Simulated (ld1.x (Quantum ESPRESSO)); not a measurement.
**Pseudopotential generation for europium: PAW, PBEsol**

Task: generate the file, and judge it by its errors in other configurations, its logarithmic derivatives, its ghosts and its cutoff.

The numbers are computed with ld1.x (Quantum ESPRESSO) 7.5 (PBEsol, scalar-relativistic, spin-unpolarised reference atom).

## 1. Settings

The settings as typed:

- element: europium (Eu, Z = 63)
- type: PAW
- frozen core: [Kr] 4d10
- valence charge: 17
- reference configuration: 4f7 5s2 5p6 5d0 6s2 6p0
- partial waves: 5s (bound): rcut 1.95, rcutus 2.15 bohr; 6s (bound): rcut 1.95, rcutus 2.15 bohr; 5p (bound): rcut 2.10, rcutus 2.50 bohr; 6p (bound, empty): rcut 2.10, rcutus 2.50 bohr; 5d (bound, empty): rcut 3.20, rcutus 3.50 bohr; 5d channel at 0.3 Ry: rcut 3.20, rcutus 3.50 bohr; 4f (bound): rcut 1.15, rcutus 1.55 bohr; 4f channel at -0.15 Ry: rcut 1.15, rcutus 1.55 bohr
- local potential: all-electron potential smoothed inside 2.35 bohr (lloc = -2)
- core correction: not asked for
- augmentation charge: BESSEL, radius 0.85 bohr

The outer shells as boxes (Hund's rule for the drawing; the calculation is spin-unpolarised):

```
[Kr] core
4d [↑↓][↑↓][↑↓][↑↓][↑↓]
4f [↑ ][↑ ][↑ ][↑ ][↑ ][↑ ][↑ ]
5s [↑↓]
5p [↑↓][↑↓][↑↓]
5d [  ][  ][  ][  ][  ]
6s [↑↓]
6p [  ][  ][  ]
```

## 2. Generation

The input, Eu.in:

```
 &input
   title='Eu', zed=63., rel=1, dft='PBESOL', iswitch=3,
   config='[Xe] 4f7 5d0 6s2 6p0',
   nld=4, rlderiv=3.80, eminld=-5.0, emaxld=5.0, deld=0.02
 /
 &inputp
   pseudotype=3, lpaw=.true., tm=.true., lloc=-2, rcloc=2.35,
   nlcc=.false.,
   which_augfun='BESSEL', rmatch_augfun=0.85,
   file_pseudopw='Eu.UPF', file_wfcaegen='ae.wfc', file_wfcncgen='nc.wfc', file_beta='beta', file_chi='chi', file_wfcusgen='us.wfc'
 /
8
5S  1  0   2.00   0.00  1.95  2.15  0.0
6S  2  0   2.00   0.00  1.95  2.15  0.0
5P  2  1   6.00   0.00  2.10  2.50  0.0
6P  3  1   0.00   0.00  2.10  2.50  0.0
5D  3  2   0.00   0.00  3.20  3.50  0.0
5D  3  2   0.00   0.30  3.20  3.50  0.0
4F  4  3   7.00   0.00  1.15  1.55  0.0
4F  4  3   0.00  -0.15  1.15  1.55  0.0
 &test
   configts(1)='4f7 5s2 5p6 5d0 6s2 6p0'
 /
```

Command:

```
ld1.x < Eu.in > Eu.out
```

The output, Eu.out (without the banner and most projector matrices):

```text
     Program LD1 v.7.5
     --------------------------- All-electron run ----------------------------

     Eu
     scalar relativistic calculation

     atomic number is 63.00
     dft =PBESOL   lsd =0 sic =0 latt =0  beta=0.20 tr2=1.0E-14
     Exchange-correlation= PBESOL
                           (   1   4  10   8   0   0   0)
     mesh =1261 r(mesh) = 100.16965 a.u. xmin = -7.00 dx = 0.01250
     1 Ry =  13.60569312 eV, c = 137.03599908

     n l     nl                  e(Ry)          e(Ha)          e(eV)
     1 0     1S 1( 2.00)     -3553.7309     -1776.8654    -48350.9715
     2 0     2S 1( 2.00)      -583.5895      -291.7948     -7940.1398
     2 1     2P 1( 6.00)      -520.0039      -260.0019     -7075.0130
     3 0     3S 1( 2.00)      -128.4046       -64.2023     -1747.0340
     3 1     3P 1( 6.00)      -108.6199       -54.3100     -1477.8492
     4 0     4S 1( 2.00)       -25.4729       -12.7365      -346.5767
     4 1     4P 1( 6.00)       -18.9645        -9.4823      -258.0254
     3 2     3D 1(10.00)       -82.1628       -41.0814     -1117.8816
     5 0     5S 1( 2.00)        -3.2852        -1.6426       -44.6975
     5 1     5P 1( 6.00)        -1.7487        -0.8743       -23.7917
     4 2     4D 1(10.00)        -9.9012        -4.9506      -134.7128
     4 3     4F 1( 7.00)        -0.2026        -0.1013        -2.7562
     5 2     5D 1( 0.00)        -0.1157        -0.0579        -1.5748
     6 0     6S 1( 2.00)        -0.2676        -0.1338        -3.6408
     6 1     6P 1( 0.00)        -0.0867        -0.0433        -1.1793

     final scf error:  7.2E-15 reached in  32 iterations

     Etot =  -21680.610364 Ry,  -10840.305182 Ha, -294979.731335 eV

     Ekin =   23227.303023 Ry,   11613.651512 Ha,  316023.557008 eV
     Encl =  -52855.098254 Ry,  -26427.549127 Ha, -719130.246825 eV
     Eh   =    8423.628362 Ry,    4211.814181 Ha,  114609.302478 eV
     Exc  =    -476.443496 Ry,    -238.221748 Ha,   -6482.343996 eV

     normalization and overlap integrals

     s(1S/1S) =  1.000000  <r> =   0.0223  <r2> =    0.0007  r(max) =   0.0142
     s(2S/2S) =  1.000000  <r> =   0.0951  <r2> =    0.0107  r(max) =   0.0806
     s(2P/2P) =  1.000000  <r> =   0.0839  <r2> =    0.0086  r(max) =   0.0652
     s(3S/3S) =  1.000000  <r> =   0.2497  <r2> =    0.0712  r(max) =   0.2304
     s(3P/3P) =  1.000000  <r> =   0.2481  <r2> =    0.0713  r(max) =   0.2247
     s(4S/4S) =  1.000000  <r> =   0.5662  <r2> =    0.3618  r(max) =   0.5256
     s(4P/4P) =  1.000000  <r> =   0.5996  <r2> =    0.4089  r(max) =   0.5526
     s(3D/3D) =  1.000000  <r> =   0.2260  <r2> =    0.0600  r(max) =   0.1839
     s(5S/5S) =  1.000000  <r> =   1.3804  <r2> =    2.1459  r(max) =   1.2298
     s(5P/5P) =  1.000000  <r> =   1.6302  <r2> =    3.0283  r(max) =   1.4111
     s(4D/4D) =  1.000000  <r> =   0.6543  <r2> =    0.4971  r(max) =   0.5737
     s(4F/4F) =  1.000001  <r> =   0.9775  <r2> =    1.3478  r(max) =   0.5956
     s(5D/5D) =  1.000000  <r> =   3.3501  <r2> =   14.2201  r(max) =   2.1584
     s(6S/6S) =  1.000000  <r> =   4.2464  <r2> =   20.4952  r(max) =   3.6034
     s(6P/6P) =  1.000000  <r> =   5.9634  <r2> =   41.0214  r(max) =   4.8640

     ------------------------ End of All-electron run ------------------------

     --------------------- Generating PAW atomic setup --------------------

      Generating local potential from pseudized AE potential:
      Matching radius rcloc =   2.3500
      Enforcing V''(0)=0 (lloc=-2)

      Local pseudo, rcloc= 2.356 Estimated cut-off energy=     5.80 Ry

      Computing core charge for PAW:

       r > 0.87 : true rho core
       r < 0.87 : rho core = a sin(br)/r    a=  34.85  b=   3.07

      Integrated core pseudo-charge :  13.01
      Wfc-us  5S rcutus= 2.132  Estimated cut-off energy=    12.00 Ry
      Wfc-us  6S rcutus= 2.132  Estimated cut-off energy=    23.89 Ry
      Wfc-us  5P rcutus= 2.477  Estimated cut-off energy=    13.81 Ry
      Wfc-us  6P rcutus= 2.477  Estimated cut-off energy=    25.16 Ry
      Wfc-us  5D rcutus= 3.514  Estimated cut-off energy=     9.24 Ry
      Wfc-us  5D rcutus= 3.514  Estimated cut-off energy=    13.28 Ry
      Wfc-us  4F rcutus= 1.540  Estimated cut-off energy=    66.99 Ry
      Wfc-us  4F rcutus= 1.540  Estimated cut-off energy=    67.57 Ry

     Required augmentation: BESSEL   radius:    0.850000
     Suggested rho cutoff for augmentation: 211.05 Ry

     Estimated PAW energy = -634.456206 Ryd

     The PAW screened D coefficients
     0.26476     0.28443     0.00000     0.00000     0.00000     0.00000
     0.00000     0.00000
     0.28443     0.04436     0.00000     0.00000     0.00000     0.00000
     0.00000     0.00000
     0.00000     0.00000    -0.99897    -0.15333     0.00000     0.00000
     0.00000     0.00000
     0.00000     0.00000    -0.15333    -0.12956     0.00000     0.00000
     0.00000     0.00000
     0.00000     0.00000     0.00000     0.00000    -0.12067    -0.06754
     0.00000     0.00000
     0.00000     0.00000     0.00000     0.00000    -0.06754    -0.04196
     0.00000     0.00000
     0.00000     0.00000     0.00000     0.00000     0.00000     0.00000
    -3.21940    -1.71394
     0.00000     0.00000     0.00000     0.00000     0.00000     0.00000
    -1.71394    -0.91249

     The PAW descreened D coefficients (US)
    -4.72267    -1.89116     0.00000     0.00000     0.00000     0.00000
     0.00000     0.00000
    -1.89116    -0.87004     0.00000     0.00000     0.00000     0.00000
     0.00000     0.00000
     0.00000     0.00000    -0.14447    -1.19063     0.00000     0.00000
     0.00000     0.00000
     0.00000     0.00000    -1.19063    -0.77967     0.00000     0.00000
     0.00000     0.00000
     0.00000     0.00000     0.00000     0.00000     2.58893     1.86221
     0.00000     0.00000
     0.00000     0.00000     0.00000     0.00000     1.86221     1.33659
     0.00000     0.00000
     0.00000     0.00000     0.00000     0.00000     0.00000     0.00000
     2.14304     1.19160
     0.00000     0.00000     0.00000     0.00000     0.00000     0.00000
     1.19160     0.66183

     ------------------- End of pseudopotential generation -------------------

     [... the all-electron block is printed once more ...]


     Computing logarithmic derivative in   3.81193
     Computing logarithmic derivative in   3.81193
     Computing the partial wave expansion
     R is outside the sphere for l=    0 j= 0.00
     R is outside the sphere for l=    0 j= 0.00
     R is outside the sphere for l=    1 j= 0.00
     R is outside the sphere for l=    1 j= 0.00
     R is outside the sphere for l=    2 j= 0.00
     R is outside the sphere for l=    2 j= 0.00
     R is outside the sphere for l=    3 j= 0.00
     R is outside the sphere for l=    3 j= 0.00

     ---------------------- Testing the pseudopotential ----------------------

     Eu
     scalar relativistic calculation

     atomic number is 63.00   valence charge is 17.00
     dft = SLA  PW   PSX  PSC   lsd =0 sic =0 latt =0  beta=0.20 tr2=1.0E-14
     mesh =1261 r(mesh) = 100.16965 xmin = -7.00 dx = 0.01250

     n l     nl             e AE (Ry)        e PS (Ry)    De AE-PS (Ry)
     4 3     4F   1( 7.00)       -0.20258       -0.20255       -0.00003
     1 0     5S   1( 2.00)       -3.28520       -3.28528        0.00007
     2 1     5P   1( 6.00)       -1.74866       -1.74868        0.00002
     3 2     5D   1( 0.00)       -0.11575       -0.11575        0.00000
     2 0     6S   1( 2.00)       -0.26760       -0.26762        0.00003
     3 1     6P   1( 0.00)       -0.08668       -0.08670        0.00002

     eps = 9.5E-15  iter = 16

     Etot =  -21680.610364 Ry,  -10840.305182 Ha, -294979.731335 eV
     Etotps =  -634.456208 Ry,    -317.228104 Ha,   -8632.216468 eV

     Ekin =     370.225437 Ry,     185.112718 Ha,    5037.173677 eV
     Encl =    -705.565347 Ry,    -352.782674 Ha,   -9599.705594 eV
     Ehrt =     177.327198 Ry,      88.663599 Ha,    2412.659445 eV
     Ecxc =    -476.443496 Ry,    -238.221748 Ha,   -6482.343995 eV

     ---------------------- End of pseudopotential test ----------------------
```

It took 4.1 s on 1 thread of Neoverse-N1, shared host. This counts the later configuration tests of the new file too.

Partial waves on a coarse radial grid (AE all-electron, PS pseudo):

```
r (bohr)    6p AE    6p PS    6s AE    6s PS
   0.175  -0.0694  -0.0214  -0.1024  -0.1710
   0.350   0.0600  -0.0797   0.0986  -0.3159
   0.525   0.0947  -0.1588   0.1215  -0.4144
   0.700   0.0039  -0.2373  -0.0476  -0.4556
   0.875  -0.0969  -0.2952  -0.1921  -0.4400
   1.050  -0.1601  -0.3187  -0.2472  -0.3773
   1.225  -0.1811  -0.3043  -0.2242  -0.2825
   1.400  -0.1688  -0.2573  -0.1514  -0.1718
   1.575  -0.1339  -0.1897  -0.0541  -0.0580
   1.750  -0.0858  -0.1146   0.0502   0.0508
   1.925  -0.0311  -0.0421   0.1504   0.1508
   2.100   0.0254   0.0230   0.2406   0.2406
   2.275   0.0809   0.0808   0.3183   0.3183
   2.450   0.1337   0.1337   0.3827   0.3827
   2.625   0.1826   0.1826   0.4344   0.4344
   2.800   0.2273   0.2273   0.4747   0.4747
   2.975   0.2676   0.2676   0.5047   0.5047
   3.150   0.3036   0.3036   0.5257   0.5257
   3.325   0.3354   0.3354   0.5391   0.5391
   3.500   0.3629   0.3629   0.5457   0.5457
   3.675   0.3864   0.3864   0.5465   0.5465
   3.850   0.4061   0.4061   0.5424   0.5424
   4.025   0.4221   0.4221   0.5342   0.5342
   4.200   0.4346   0.4346   0.5224   0.5224
   4.375   0.4438   0.4438   0.5079   0.5079
   4.550   0.4501   0.4501   0.4912   0.4912
```

## 3. Transferability test

The input, Eu.test.in:

```
 &input
   title='Eu', zed=63., rel=1, dft='PBESOL', iswitch=2,
   config='[Xe] 4f7 5d0 6s2 6p0'
 /
 &test
   file_pseudo='Eu.UPF', nconf=8,
   configts(1)='4f7 5s2 5p6 5d0 6s2 6p0',
   configts(2)='4f7 5s2 5p6 5d0 6s1 6p0',
   configts(3)='4f7 5s2 5p6 5d0 6s0 6p0',
   configts(4)='4f6 5s2 5p6 5d0 6s0 6p0',
   configts(5)='4f5 5s2 5p6 5d0 6s0 6p0',
   configts(6)='4f6 5s2 5p6 5d1 6s2 6p0',
   configts(7)='4f7 5s2 5p6 5d0 6s1.5 6p0',
   configts(8)='4f6 5s2 5p6 5d1 6s1 6p0'
 /
```

Command:

```
ld1.x < Eu.test.in > Eu.test.out
```

Eu.test.out, the pseudopotential blocks:

```text
     ---------------------- Testing the pseudopotential ----------------------

     Eu
     scalar relativistic calculation

     atomic number is 63.00   valence charge is 17.00
     dft =SLA  PW   PSX  PSC   lsd =0 sic =0 latt =0  beta=0.20 tr2=1.0E-14
     mesh =1261 r(mesh) = 100.16965 xmin = -7.00 dx = 0.01250

     n l     nl             e AE (Ry)        e PS (Ry)    De AE-PS (Ry)
     4 3     4F   1( 7.00)       -0.20258       -0.20255       -0.00003
     1 0     5S   1( 2.00)       -3.28520       -3.28528        0.00007
     2 1     5P   1( 6.00)       -1.74866       -1.74868        0.00002
     3 2     5D   1( 0.00)       -0.11575       -0.11575        0.00000
     2 0     6S   1( 2.00)       -0.26760       -0.26762        0.00003
     3 1     6P   1( 0.00)       -0.08668       -0.08670        0.00002

     eps = 3.5E-15  iter = 32

     Etot =  -21680.610364 Ry,  -10840.305182 Ha, -294979.731335 eV
     Etotps =  -634.456206 Ry,    -317.228103 Ha,   -8632.216439 eV

     Ekin =     370.225438 Ry,     185.112719 Ha,    5037.173693 eV
     Encl =    -705.565346 Ry,    -352.782673 Ha,   -9599.705573 eV
     Ehrt =     177.327198 Ry,      88.663599 Ha,    2412.659436 eV
     Ecxc =    -476.443496 Ry,    -238.221748 Ha,   -6482.343995 eV

     ---------------------- End of pseudopotential test ----------------------

     ---------------------- Testing the pseudopotential ----------------------

     Eu
     scalar relativistic calculation

     atomic number is 63.00   valence charge is 17.00
     dft =SLA  PW   PSX  PSC   lsd =0 sic =0 latt =0  beta=0.20 tr2=1.0E-14
     mesh =1261 r(mesh) = 100.16965 xmin = -7.00 dx = 0.01250

     n l     nl             e AE (Ry)        e PS (Ry)    De AE-PS (Ry)
     4 3     4F   1( 7.00)       -0.65801       -0.66321        0.00520  !
     1 0     5S   1( 2.00)       -3.74567       -3.74438       -0.00130
     2 1     5P   1( 6.00)       -2.20792       -2.20936        0.00144
     3 2     5D   1( 0.00)       -0.52492       -0.52729        0.00237
     2 0     6S   1( 1.00)       -0.62627       -0.62576       -0.00051
     3 1     6P   1( 0.00)       -0.38991       -0.38930       -0.00061

     eps = 8.0E-15  iter = 19

     Etot =  -21680.166761 Ry,  -10840.083381 Ha, -294973.695806 eV
     Etotps =  -634.012644 Ry,    -317.006322 Ha,   -8626.181464 eV
     dEtot_ae =       0.443603 Ry
     dEtot_ps =       0.443562 Ry,   Delta E=       0.000041 Ry

     Ekin =     369.673432 Ry,     184.836716 Ha,    5029.663276 eV
     Encl =    -697.308741 Ry,    -348.654370 Ha,   -9487.368741 eV
     Ehrt =     169.789098 Ry,      84.894549 Ha,    2310.098363 eV
     Ecxc =    -476.166433 Ry,    -238.083216 Ha,   -6478.574362 eV

     ---------------------- End of pseudopotential test ----------------------

     ---------------------- Testing the pseudopotential ----------------------

     Eu
     scalar relativistic calculation

     atomic number is 63.00   valence charge is 17.00
     dft =SLA  PW   PSX  PSC   lsd =0 sic =0 latt =0  beta=0.20 tr2=1.0E-14
     mesh =1261 r(mesh) = 100.16965 xmin = -7.00 dx = 0.01250

     n l     nl             e AE (Ry)        e PS (Ry)    De AE-PS (Ry)
     4 3     4F   1( 7.00)       -1.18888       -1.19892        0.01004  !
     1 0     5S   1( 2.00)       -4.28282       -4.28037       -0.00245
     2 1     5P   1( 6.00)       -2.74066       -2.74331        0.00265
     3 2     5D   1( 0.00)       -0.99657       -1.00206        0.00549  !
     2 0     6S   1( 0.00)       -1.01370       -1.01217       -0.00154
     3 1     6P   1( 0.00)       -0.71589       -0.71332       -0.00257

     eps = 3.1E-15  iter = 19

     Etot =  -21679.348672 Ry,  -10839.674336 Ha, -294962.565144 eV
     Etotps =  -633.195220 Ry,    -316.597610 Ha,   -8615.059856 eV
     dEtot_ae =       1.261692 Ry
     dEtot_ps =       1.260986 Ry,   Delta E=       0.000706 Ry

     Ekin =     368.783430 Ry,     184.391715 Ha,    5017.554184 eV
     Encl =    -687.565090 Ry,    -343.782545 Ha,   -9354.799611 eV
     Ehrt =     161.477808 Ry,      80.738904 Ha,    2197.017500 eV
     Ecxc =    -475.891369 Ry,    -237.945685 Ha,   -6474.831928 eV

     ---------------------- End of pseudopotential test ----------------------
```

5 tests gave no usable energy difference (4f6 5s2 5p6 5d0 6s0 6p0; 4f5 5s2 5p6 5d0 6s0 6p0; 4f6 5s2 5p6 5d1 6s2 6p0; 4f7 5s2 5p6 5d0 6s1.5 6p0; others); the test run stopped with "negative rho".

The tests as a table, with energies relative to 4f7 5s2 5p6 5d0 6s2 6p0. The frozen-core shift comes from a second all-electron run, not shown, with the core orbitals held at their reference shape; it is that run's ΔE less the relaxed one.

```csv
valence configuration,charge,ΔE all-electron (eV),error AE − PS (meV),frozen-core shift (meV)
4f7 5s2 5p6 5d0 6s1 6p0,+1,6.036,+0.6,+2.8
4f7 5s2 5p6 5d0 6s0 6p0,+2,17.166,+9.6,+7.4
```

## 4. Scattering by logarithmic derivatives

Taken from the files of the generation run. The phase is arctan(r·u′/u) with u = r·R, unwrapped, with energies in Ry. A pole is an energy at which the radial function vanishes at the test radius. The pseudo phase is shifted by a multiple of π to meet the all-electron one at the reference energy. Levels narrower than the energy grid can be missing from the poles. The last column is the largest difference on the grid between −1 and +1 Ry.

| channel | radius (bohr) | reference (Ry) | poles AE | poles PS | window around the reference with phases within 0.05 rad (Ry) | largest difference near zero (rad) |
| --- | --- | --- | --- | --- | --- | --- |
| s | 3.81 | -0.27 | -3.29, 0.77 | -3.29, 0.77, 4.97 | below 2.5 | 0.000 |
| p | 3.81 | -0.09 | -1.72, 1.58 | -1.72, 1.57 | below 2.9 | 0.001 |
| d | 3.81 | -0.12 | 0.20, 3.12 | 0.20, 3.09 | below 4.6 | 0.001 |
| f | 3.81 | -0.20 | -0.19, 2.08 | -0.19, 2.09 | below 3.2 | 0.003 |

Phases (rad) along the scan:

```
E (Ry)    f AE    f PS    d AE    d PS
 -5.00   1.458   1.458   1.452   1.452
 -4.48   1.452   1.452   1.446   1.446
 -3.96   1.445   1.445   1.438   1.438
 -3.44   1.437   1.437   1.428   1.428
 -2.92   1.427   1.427   1.415   1.415
 -2.40   1.415   1.415   1.398   1.398
 -1.88   1.398   1.398   1.374   1.374
 -1.36   1.375   1.375   1.335   1.335
 -0.84   1.339   1.339   1.252   1.252
 -0.32   1.247   1.247   0.795   0.795
  0.20  -1.960  -1.960  -1.570  -1.570
  0.72  -2.463  -2.465  -1.843  -1.843
  1.24  -4.228  -4.228  -2.470  -2.474
  1.76  -4.620  -4.620  -4.248  -4.253
  2.28  -4.757  -4.755  -4.566  -4.569
  2.80  -4.888  -4.880  -4.671  -4.674
  3.32  -5.297  -5.212  -4.735  -4.740
  3.84  -7.366  -7.216  -4.794  -4.803
  4.36  -7.702  -7.667  -4.877  -4.902
  4.88  -7.795  -7.773  -5.094  -5.248
```

## 5. Plane-wave convergence, by spherical Bessel functions

A separate test, outside the generator: the pseudo-atom's Hamiltonian at the reference potential is diagonalised in spherical Bessel functions j_l(qr) that vanish at 20 bohr, with q² up to the cutoff.

All-electron valence levels (Ry): 5s -3.2852, 6s -0.2676, 5p -1.7487, 6p -0.0867, 5d -0.1158, 4f -0.2026. The lowest levels of each channel (Ry) by cutoff; the last column sums, over occupied levels, occupation times the distance from the level at 400 Ry. A positive value at high cutoff is not a bound level.

```
cutoff (Ry)     s #1     s #2     p #1     p #2     d #1     f #1  Σ f·Δε (mRy)
          8  -3.2700  -0.2577  -1.7258  -0.0751  -0.1156   0.0940        2264.1
         18  -3.2850  -0.2673  -1.7484  -0.0859  -0.1158   0.0940        2079.4
         35  -3.2852  -0.2676  -1.7487  -0.0866  -0.1158  -0.0578        1013.8
         50  -3.2852  -0.2676  -1.7487  -0.0866  -0.1158  -0.1958          47.4
         60  -3.2852  -0.2676  -1.7487  -0.0866  -0.1158  -0.2014           8.4
         80  -3.2852  -0.2676  -1.7487  -0.0866  -0.1158  -0.2021           3.5
        100  -3.2852  -0.2676  -1.7487  -0.0866  -0.1158  -0.2025           0.8
        120  -3.2852  -0.2676  -1.7487  -0.0866  -0.1158  -0.2025           0.5
        400  -3.2852  -0.2676  -1.7487  -0.0866  -0.1158  -0.2026           0.0
```

The sum stays within 10 mRy from 60 Ry and within 1 mRy from 100 Ry. The sum leaves out empty levels, which can need more. Ghost test: no level below the all-electron spectrum of its channel (s, p, d, f tested).

## 6. Outcome

| quantity | value |
| --- | --- |
| cutoffs for 10 and 1 mRy, occupied levels | 60 Ry and 100 Ry |
| bound ghosts | none found |
| largest test error (AE − PS) | +9.6 meV, for 4f7 5s2 5p6 5d0 6s0 6p0 (5 tests unsolved) |
| largest phase difference near zero energy, channels read | 0.003 rad |
| lowest eigenvalue of the overlap (Bessel basis) | 0.107 (s) |

The worst unpolarised test, 4f7 5s2 5p6 5d0 6s0 6p0, is off by 9.6 meV on 17.2 eV; by total energies transferability rates as good where solved. The test run broke off, so later configurations gave nothing; the verdict rests on few tests. The potential is of middling hardness: the looser tolerance needs 60 Ry. The slowest occupied level is 4f: taken alone it needs 80 Ry to come within 1 mRy, against 18 Ry for 6s. The Bessel-basis test finds no level below the valence levels. Near zero energy the phases of the channels with partial waves agree within 0.003 rad.
